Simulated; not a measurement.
# TaGa3: what a guessed cell relaxes into, part 3 of 3

Aim: relax a trial structure of TaGa3 and see where it ends.

DFT PBE, scalar-relativistic, plane waves, PAW. Earlier steps stand in the parts before.

### 4 Full relaxation

The end of the coarse run is made exact in the group found at a tolerance of 0.06 Å and reduced to its primitive cell.

The input, input.yaml:

```yaml
crystal:
  lattice:
    - [7.0691873219, 0.0, 0.0]
    - [-3.5345936609, 6.1220958049, 0.0]
    - [0.0, 0.0, 2.7476127987]
  atoms:
    - { symbol: Ta, position: [0.6666666667, 0.3333333333, 0.5] }
    - { symbol: Ga, position: [0.4563888791, 0.5436111209, 0.5] }
    - { symbol: Ga, position: [0.4563888791, 0.9127777581, 0.5] }
    - { symbol: Ga, position: [0.0872222419, 0.5436111209, 0.5] }
basis:
  ecutwfc: 420
kpoints:
  mp_grid: { grid: [12, 12, 16] }
hamiltonian:
  xc: pbe
scf:
  occupations: { method: gaussian, width: 0.1 }
output:
  forces: true
  stress: true
  eigenvalues: true
relax:
  adjacent_minimum: "off"
  f_tol: 0.01
  max_steps: 80
  cell: { stress_tol: 0.05 }
```

Started as:

```
$ dft run input.yaml --threads 1 --pin off --max-ram 2560MiB --backend cpu --events-out ev --progress --plain --runs-dir out
```

Log, cut to the lines that bear on the results:

```text
Warning: RAYON_NUM_THREADS=1 ignored (pool sized by the plan → 1); use --threads N
[...]
Pseudopotentials: kind: paw
Pseudopotential: Ta, paw, valence charge 13, recommended cutoff 420 eV (normal), Ta.paw
Pseudopotential: Ga, paw, valence charge 13, recommended cutoff 420 eV (normal), Ga.paw
Functional definition: PBE
[...]
Crystal: 4 atoms, lattice volume = 118.912 Å³
[...]
  cell:  # Å, volume = 118.4642 Å³
    - [7.087809590622323, -2.894356863150408e-11, 3.39657659306836e-30]
    - [-3.5439047952860956, 6.138223162680385, -7.203308456025148e-19]
    - [0.0, -3.232863897835326e-19, 2.7229033682752664]
  atoms:
    - { symbol: Ta, position: [0.6666666667000001, 0.3333333333, 0.5] }
    - { symbol: Ga, position: [0.456203591707796, 0.5437964082922041, 0.5] }
    - { symbol: Ga, position: [0.456203591707796, 0.9124071833155919, 0.5] }
    - { symbol: Ga, position: [0.08759281668440808, 0.543796408292204, 0.5] }
```

It took 3.9 min on 1 thread of Arm Neoverse V2, shared host; peak memory 0.73 GiB.

Step by step:

```
step  E - E(step 1) (eV/cell)  largest force component (eV/Å)  pressure (GPa)  volume (Å³)
   1                   0.0000                          0.0200           -0.08       118.91
   2                  -0.0040                          0.0083            0.02       118.46
   3                  -0.0039                          0.0082            0.02       118.46
```

Step 1 is the start. Step 3 repeats the geometry before it on a plane-wave basis chosen anew for that cell, so its energy need not be comparable with the rows above.

|  | before | after | change |
| --- | --- | --- | --- |
| a (Å) | 7.069 | 7.088 | +0.3 % |
| b (Å) | 7.069 | 7.088 | +0.3 % |
| c (Å) | 2.748 | 2.723 | -0.9 % |
| volume (Å³/atom) | 29.73 | 29.62 | -0.4 % |
| shortest distance (Å) | 2.575 | 2.584 | +0.4 % |
| space group (0.01 Å) | P-6m2 | P-6m2 | same |

The run keeps the 12 symmetry operations of the start, so it could not have lowered the symmetry.

### 5 Changing settings: ecutrho_ratio 4, occupations.width 0.01

The input, input.yaml:

```yaml
crystal:
  lattice:
    - [7.0878095906, 0.0, 0.0]
    - [-3.5439047953, 6.1382231627, 0.0]
    - [0.0, 0.0, 2.7229033683]
  atoms:
    - { symbol: Ta, position: [0.6666666667, 0.3333333333, 0.5] }
    - { symbol: Ga, position: [0.4562035917, 0.5437964083, 0.5] }
    - { symbol: Ga, position: [0.4562035917, 0.9124071833, 0.5] }
    - { symbol: Ga, position: [0.0875928167, 0.5437964083, 0.5] }
basis:
  ecutwfc: 420
  ecutrho_ratio: 4
kpoints:
  mp_grid: { grid: [12, 12, 16] }
hamiltonian:
  xc: pbe
scf:
  occupations: { method: gaussian, width: 0.01 }
output:
  forces: true
  eigenvalues: true
  stress: true
```

Started as:

```
$ dft run input.yaml --threads 1 --pin off --max-ram 2560MiB --backend cpu --events-out ev --progress --plain --runs-dir out
```

Log, cut to the lines that bear on the results:

```text
Warning: RAYON_NUM_THREADS=1 ignored (pool sized by the plan → 1); use --threads N
[...]
[... 4 set-up lines as earlier in the session ...]
[...]
Crystal: 4 atoms, lattice volume = 118.464 Å³
[...]
--- Forces (eV/Å), atoms counted from 1 ---
  atom   1  Ta     0.00000000    -0.00000000     0.00000000
  atom   2  Ga     0.00830633    -0.00479566     0.00000000
  atom   3  Ga     0.00000000     0.00959133     0.00000000
  atom   4  Ga    -0.00830633    -0.00479566     0.00000000
[...]
--- Stress (GPa, compression-positive) ---
       -0.000662       0.000000       0.000000
        0.000000      -0.000662       0.000000
        0.000000       0.000000      -0.104953
  P = ⅓ Tr σ = -0.0354 GPa (-0.354 kbar)
--- Band table (eV; the first three rows and the last of 171) ---
[...]
```

Run time: 72 s. Hardware: 1 thread of Arm Neoverse V2, shared host; peak memory 0.69 GiB.

```csv
run,ending,energy change,pressure (GPa),gap (eV),force (eV/Å),cycles,time
step 4,converged,0,0.0,0.00,0.01,-,3.9 min
variant,converged,-0.1 meV/atom (σ→0),0.0,0.00,0.01,8,72 s
```

Changing the smearing leaves the energy as it was (-0.1 meV/atom).

### 6 Summary of results

The summary covers parts 1 to 3. Changes of volume or cell count from the first structure of part 1.

```
                              quantity                                                                       value
symmetry at the end (tolerance 0.05 Å)                                                 space group P-6m2 (No. 187)
                     conventional cell  a = 7.088 Å, b = 7.088 Å, c = 2.723 Å, α = 90.00°, β = 90.00°, γ = 120.00°
                                volume                                                               29.62 Å³/atom
              energy over the elements                                                               +0.74 eV/atom
                       gap on the mesh                                                                none (metal)
```

**Reading.** The space group P-6m2 (No. 187) is kept, and the volume per atom grows by 54.6 % from the first guess. With a positive formation energy it can't be a ground state. No finished test with a distortion of lower symmetry is shown, so the end may be a saddle point. The runs treat Ta without spin-orbit coupling.
